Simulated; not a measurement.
**BaCd3 (AuCu3 type): from the first guess to the electronic structure**

Aim: bring BaCd3 (AuCu3 type) to zero pressure, then compute its bands, density of states and charges. The start comes from a prototype table, not from a measured structure.

Computed with an electronic-structure code (DFT PBE, scalar-relativistic, plane waves, PAW, unless a step's input says otherwise).

1 further run of the same task is left out (it didn't finish).

**1. The structure to begin with**

Symmetry: Pm-3m, No. 221, cubic system. The conventional cell has a = 4.781 Å, b = 4.781 Å, c = 4.781 Å, α = 90.00°, β = 90.00°, γ = 90.00°. Ba (site symmetry m-3m) is surrounded by 12 Cd at 3.38 Å. Cd (site symmetry 4/mmm) has 4 Ba at 3.38 Å and 8 Cd at 3.38 Å as nearest neighbours.

As a file:

```cif
data_structure
_symmetry_space_group_name_H-M 'P 1'
_symmetry_Int_Tables_number 1
_cell_length_a 4.7808
_cell_length_b 4.7808
_cell_length_c 4.7808
_cell_angle_alpha 90.000
_cell_angle_beta 90.000
_cell_angle_gamma 90.000
_cell_volume 109.27
loop_
_atom_site_label
_atom_site_type_symbol
_atom_site_fract_x
_atom_site_fract_y
_atom_site_fract_z
_atom_site_occupancy
Ba1 Ba 0.00000 0.00000 0.00000 1
Cd1 Cd 0.00000 0.50000 0.50000 1
Cd2 Cd 0.50000 0.50000 0.00000 1
Cd3 Cd 0.50000 0.00000 0.50000 1
```

**2. At the starting volume**

input.yaml

```yaml
crystal:
  lattice:
    - [4.780797122, 0.0, 0.0]
    - [0.0, 4.780797122, 0.0]
    - [0.0, 0.0, 4.780797122]
  atoms:
    - { symbol: Ba, position: [0.0, 0.0, 0.0] }
    - { symbol: Cd, position: [0.0, 0.5, 0.5] }
    - { symbol: Cd, position: [0.5, 0.5, 0.0] }
    - { symbol: Cd, position: [0.5, 0.0, 0.5] }
basis:
  ecutwfc: 420
  ecutrho_ratio: 4
kpoints:
  mp_grid: { grid: [8, 8, 8] }
hamiltonian:
  xc: pbe
scf:
  occupations: { method: gaussian, width: 0.05 }
output:
  forces: true
  stress: true
  eigenvalues: true
```

Launch:

```sh
> dft run input.yaml --threads 2 --pin off --max-ram 2662MiB --backend cpu --events-out ev --progress --plain --runs-dir out
```

The log of the run, shortened:

```text
Warning: RAYON_NUM_THREADS=2 ignored (pool sized by the plan → 2); use --threads N
[...]
Pseudopotentials: kind: paw
Pseudopotential: Ba, paw, valence charge 10, recommended cutoff 420 eV (normal), Ba.paw
Pseudopotential: Cd, paw, valence charge 20, recommended cutoff 420 eV (normal), Cd.paw
Functional definition: PBE
[...]
Crystal: 4 atoms, lattice volume = 109.270 Å³
Basis set: ecut = 420 eV, 2103 PW (Γ), exchange–correlation on 64×64×64 points (8 copies of the dense FFT grid, shifted against one another)
Bands: 42, of which v1, the nominal top of the filled ones, is band 35 counted from 1 (34 counted from 0)
Symmetry: 48 space group operations
Space group: Pm-3m (ITA 221), of the structure as read, at distance tolerance 4.8e-5 Å
k-points: 35 of 512
[...]
SCF iter   1: F=—  HF=-30713.220750 eV  |F-HF|=—  |Δ(HF+E_count)|=         —  Δρ=9.58e-4  dr2=1.29e-3  ethr=1.77e-3  ⟨swp⟩=8.9  Hψ=6553  notcnv=0  defer=11
[...]
SCF iter   7: F=-30713.219066 eV  HF=-30713.219066 eV  |F-HF|=4.33e-9  |Δ(HF+E_count)|=   6.43e-8  Δρ=2.53e-6  dr2=7.46e-9  ethr=1.43e-10  ⟨swp⟩=9.2  Hψ=6765  notcnv=0
[...]
SCF converged after 7 iterations
Free energy (F): -30713.219066 eV
[...]
E sigma→0 (E₀):  -30713.216368 eV
Entropy (-TS):   -0.005395 eV (-1.349 meV/atom)
Fermi energy:    12.052508 eV
[...]
--- Forces (eV/Å), atoms counted from 1 ---
  atom   1  Ba    -0.00000000     0.00000000    -0.00000000
  atom   2  Cd     0.00000000    -0.00000000     0.00000000
  atom   3  Cd     0.00000000     0.00000000     0.00000000
  atom   4  Cd     0.00000000    -0.00000000    -0.00000000
[...]
--- Stress (GPa, compression-positive) ---
        5.882585       0.000000       0.000000
        0.000000       5.882585       0.000000
        0.000000       0.000000       5.882585
  P = ⅓ Tr σ = 5.8826 GPa (58.826 kbar)
--- Band table (eV; the first three rows and the last of 35) ---
[...]
```

Run time: 2.1 s. Hardware: 2 threads of Intel Xeon 6975P-C (Granite Rapids), shared host; peak memory 0.5 GiB.

In short: volume 27.317 Å³/atom, pressure 5.88 GPa, metallic.

**3. Next volume: 28.389 Å³/atom**

input.yaml, as its differences from that of step 2:

```diff
@@ -2,5 +2,5 @@
   lattice:
-    - [4.780797122, 0.0, 0.0]
-    - [0.0, 4.780797122, 0.0]
-    - [0.0, 0.0, 4.780797122]
+    - [4.8424940356, 0.0, 0.0]
+    - [0.0, 4.8424940356, 0.0]
+    - [0.0, 0.0, 4.8424940356]
   atoms:
```

Launch:

```sh
> dft run input.yaml --threads 2 --pin off --max-ram 2662MiB --backend cpu --events-out ev --progress --plain --runs-dir out
```

The log of the run, shortened:

```text
Warning: RAYON_NUM_THREADS=2 ignored (pool sized by the plan → 2); use --threads N
[...]
Pseudopotentials: kind: paw
Pseudopotential: Ba, paw, valence charge 10, recommended cutoff 420 eV (normal), Ba.paw
Pseudopotential: Cd, paw, valence charge 20, recommended cutoff 420 eV (normal), Cd.paw
Functional definition: PBE
[...]
Crystal: 4 atoms, lattice volume = 113.555 Å³
Basis set: ecut = 420 eV, 2205 PW (Γ), exchange–correlation on 72×72×72 points (8 copies of the dense FFT grid, shifted against one another)
Bands: 42, of which v1, the nominal top of the filled ones, is band 35 counted from 1 (34 counted from 0)
Symmetry: 48 space group operations
Space group: Pm-3m (ITA 221), of the structure as read, at distance tolerance 4.8e-5 Å
k-points: 35 of 512
[...]
SCF iter   1: F=—  HF=-30713.353640 eV  |F-HF|=—  |Δ(HF+E_count)|=         —  Δρ=9.67e-4  dr2=1.40e-3  ethr=1.77e-3  ⟨swp⟩=8.7  Hψ=6487  notcnv=0  defer=10
[...]
SCF iter   7: F=-30713.352314 eV  HF=-30713.352314 eV  |F-HF|=1.00e-8  |Δ(HF+E_count)|=   6.81e-8  Δρ=3.62e-6  dr2=1.59e-8  ethr=1.43e-10  ⟨swp⟩=9.5  Hψ=6961  notcnv=0
[...]
SCF converged after 7 iterations
Free energy (F): -30713.352314 eV
[...]
E sigma→0 (E₀):  -30713.349853 eV
Entropy (-TS):   -0.004923 eV (-1.231 meV/atom)
Fermi energy:    11.504733 eV
[...]
--- Forces (eV/Å), atoms counted from 1 ---
  atom   1  Ba    -0.00000000     0.00000000     0.00000000
  atom   2  Cd     0.00000000    -0.00000000    -0.00000000
  atom   3  Cd     0.00000000    -0.00000000     0.00000000
  atom   4  Cd    -0.00000000    -0.00000000    -0.00000000
[...]
--- Stress (GPa, compression-positive) ---
        4.137800       0.000000       0.000000
        0.000000       4.137800       0.000000
        0.000000       0.000000       4.137800
  P = ⅓ Tr σ = 4.1378 GPa (41.378 kbar)
--- Band table (eV; the first three rows and the last of 35) ---
[...]
```

It took 2.4 s on 2 threads of Intel Xeon 6975P-C (Granite Rapids), shared host; peak memory 0.51 GiB.

Result: volume 28.389 Å³/atom, pressure 4.14 GPa, no gap.

**4. Volume 31.795 Å³/atom**

input.yaml, as its differences from that of step 3:

```diff
@@ -2,5 +2,5 @@
   lattice:
-    - [4.8424940356, 0.0, 0.0]
-    - [0.0, 4.8424940356, 0.0]
-    - [0.0, 0.0, 4.8424940356]
+    - [5.0289243436, 0.0, 0.0]
+    - [0.0, 5.0289243436, 0.0]
+    - [0.0, 0.0, 5.0289243436]
   atoms:
```

Launch:

```sh
> dft run input.yaml --threads 2 --pin off --max-ram 2662MiB --backend cpu --events-out ev --progress --plain --runs-dir out
```

The log of the run, shortened:

```text
Warning: RAYON_NUM_THREADS=2 ignored (pool sized by the plan → 2); use --threads N
[...]
Pseudopotentials: kind: paw
Pseudopotential: Ba, paw, valence charge 10, recommended cutoff 420 eV (normal), Ba.paw
Pseudopotential: Cd, paw, valence charge 20, recommended cutoff 420 eV (normal), Cd.paw
Functional definition: PBE
[...]
Crystal: 4 atoms, lattice volume = 127.182 Å³
Basis set: ecut = 420 eV, 2517 PW (Γ), exchange–correlation on 72×72×72 points (8 copies of the dense FFT grid, shifted against one another)
Bands: 42, of which v1, the nominal top of the filled ones, is band 35 counted from 1 (34 counted from 0)
Symmetry: 48 space group operations
Space group: Pm-3m (ITA 221), of the structure as read, at distance tolerance 5.0e-5 Å
k-points: 35 of 512
[...]
SCF iter   1: F=—  HF=-30713.533740 eV  |F-HF|=—  |Δ(HF+E_count)|=         —  Δρ=9.28e-4  dr2=2.47e-3  ethr=1.77e-3  ⟨swp⟩=9.0  Hψ=6568  notcnv=0  defer=7
[...]
SCF iter   7: F=-30713.532858 eV  HF=-30713.532858 eV  |F-HF|=4.16e-8  |Δ(HF+E_count)|=   2.68e-8  Δρ=3.53e-6  dr2=5.54e-8  ethr=1.43e-10  ⟨swp⟩=10.2  Hψ=7209  notcnv=0
[...]
SCF converged after 7 iterations
Free energy (F): -30713.532858 eV
[...]
E sigma→0 (E₀):  -30713.531007 eV
Entropy (-TS):   -0.003702 eV (-0.926 meV/atom)
Fermi energy:    9.998950 eV
[...]
--- Forces (eV/Å), atoms counted from 1 ---
  atom   1  Ba    -0.00000000     0.00000000     0.00000000
  atom   2  Cd     0.00000000    -0.00000000    -0.00000000
  atom   3  Cd     0.00000000     0.00000000     0.00000000
  atom   4  Cd     0.00000000    -0.00000000    -0.00000000
[...]
--- Stress (GPa, compression-positive) ---
        0.507248      -0.000000       0.000000
        0.000000       0.507248       0.000000
       -0.000000       0.000000       0.507248
  P = ⅓ Tr σ = 0.5072 GPa (5.072 kbar)
--- Band table (eV; the first three rows and the last of 35) ---
[...]
```

It took 3 s on 2 threads of Intel Xeon 6975P-C (Granite Rapids), shared host; peak memory 0.52 GiB.

This gives: volume 31.795 Å³/atom, pressure 0.51 GPa, no gap.

**5. Volume 32.492 Å³/atom**

input.yaml, as its differences from that of step 4:

```diff
@@ -2,5 +2,5 @@
   lattice:
-    - [5.0289243436, 0.0, 0.0]
-    - [0.0, 5.0289243436, 0.0]
-    - [0.0, 0.0, 5.0289243436]
+    - [5.0653963794, 0.0, 0.0]
+    - [0.0, 5.0653963794, 0.0]
+    - [0.0, 0.0, 5.0653963794]
   atoms:
```

Launch:

```sh
> dft run input.yaml --threads 2 --pin off --max-ram 2662MiB --backend cpu --events-out ev --progress --plain --runs-dir out
```

The log of the run, shortened:

```text
Warning: RAYON_NUM_THREADS=2 ignored (pool sized by the plan → 2); use --threads N
[...]
Pseudopotentials: kind: paw
Pseudopotential: Ba, paw, valence charge 10, recommended cutoff 420 eV (normal), Ba.paw
Pseudopotential: Cd, paw, valence charge 20, recommended cutoff 420 eV (normal), Cd.paw
Functional definition: PBE
[...]
Crystal: 4 atoms, lattice volume = 129.969 Å³
Basis set: ecut = 420 eV, 2517 PW (Γ), exchange–correlation on 72×72×72 points (8 copies of the dense FFT grid, shifted against one another)
Bands: 42, of which v1, the nominal top of the filled ones, is band 35 counted from 1 (34 counted from 0)
Symmetry: 48 space group operations
Space group: Pm-3m (ITA 221), of the structure as read, at distance tolerance 5.1e-5 Å
k-points: 35 of 512
[...]
SCF iter   1: F=—  HF=-30713.538230 eV  |F-HF|=—  |Δ(HF+E_count)|=         —  Δρ=9.44e-4  dr2=2.94e-3  ethr=1.77e-3  ⟨swp⟩=8.9  Hψ=6486  notcnv=0  defer=5
[...]
SCF iter   7: F=-30713.537134 eV  HF=-30713.537134 eV  |F-HF|=6.29e-8  |Δ(HF+E_count)|=   5.61e-9  Δρ=4.44e-6  dr2=8.44e-8  ethr=1.43e-10  ⟨swp⟩=10.2  Hψ=7085  notcnv=0
[...]
SCF converged after 7 iterations
Free energy (F): -30713.537134 eV
[...]
E sigma→0 (E₀):  -30713.535406 eV
Entropy (-TS):   -0.003456 eV (-0.864 meV/atom)
Fermi energy:    9.731129 eV
[...]
--- Forces (eV/Å), atoms counted from 1 ---
  atom   1  Ba    -0.00000000     0.00000000     0.00000000
  atom   2  Cd     0.00000000    -0.00000000    -0.00000000
  atom   3  Cd     0.00000000    -0.00000000     0.00000000
  atom   4  Cd    -0.00000000    -0.00000000    -0.00000000
[...]
--- Stress (GPa, compression-positive) ---
       -0.005572      -0.000000       0.000000
        0.000000      -0.005572       0.000000
        0.000000       0.000000      -0.005572
  P = ⅓ Tr σ = -0.0056 GPa (-0.056 kbar)
--- Band table (eV; the first three rows and the last of 35) ---
[...]
```

It took 2.7 s on 2 threads of Intel Xeon 6975P-C (Granite Rapids), shared host; peak memory 0.5 GiB.

Result: volume 32.492 Å³/atom, pressure -0.01 GPa, no gap.

**6. Pressure against volume so far**

| step | level | mesh | relaxed | volume (Å³/atom) | pressure (GPa) |
| --- | --- | --- | --- | --- | --- |
| 2 | PBE | 8×8×8 | nothing | 27.317 | 5.88 |
| 3 | PBE | 8×8×8 | nothing | 28.389 | 4.14 |
| 4 | PBE | 8×8×8 | nothing | 31.795 | 0.51 |
| 5 | PBE | 8×8×8 | nothing | 32.492 | -0.01 |

The cell before and after:

| cell as typed | before | after | change |
| --- | --- | --- | --- |
| a (Å) | 4.781 | 5.065 | +6.0 % |
| b (Å) | 4.781 | 5.065 | +6.0 % |
| c (Å) | 4.781 | 5.065 | +6.0 % |
| volume (Å³/atom) | 27.317 | 32.492 | +18.9 % |
| shortest distance (Å) | 3.381 | 3.582 | +6.0 % |
| space group | Pm-3m | Pm-3m | same |

(Part 1 of 2 ends here.)
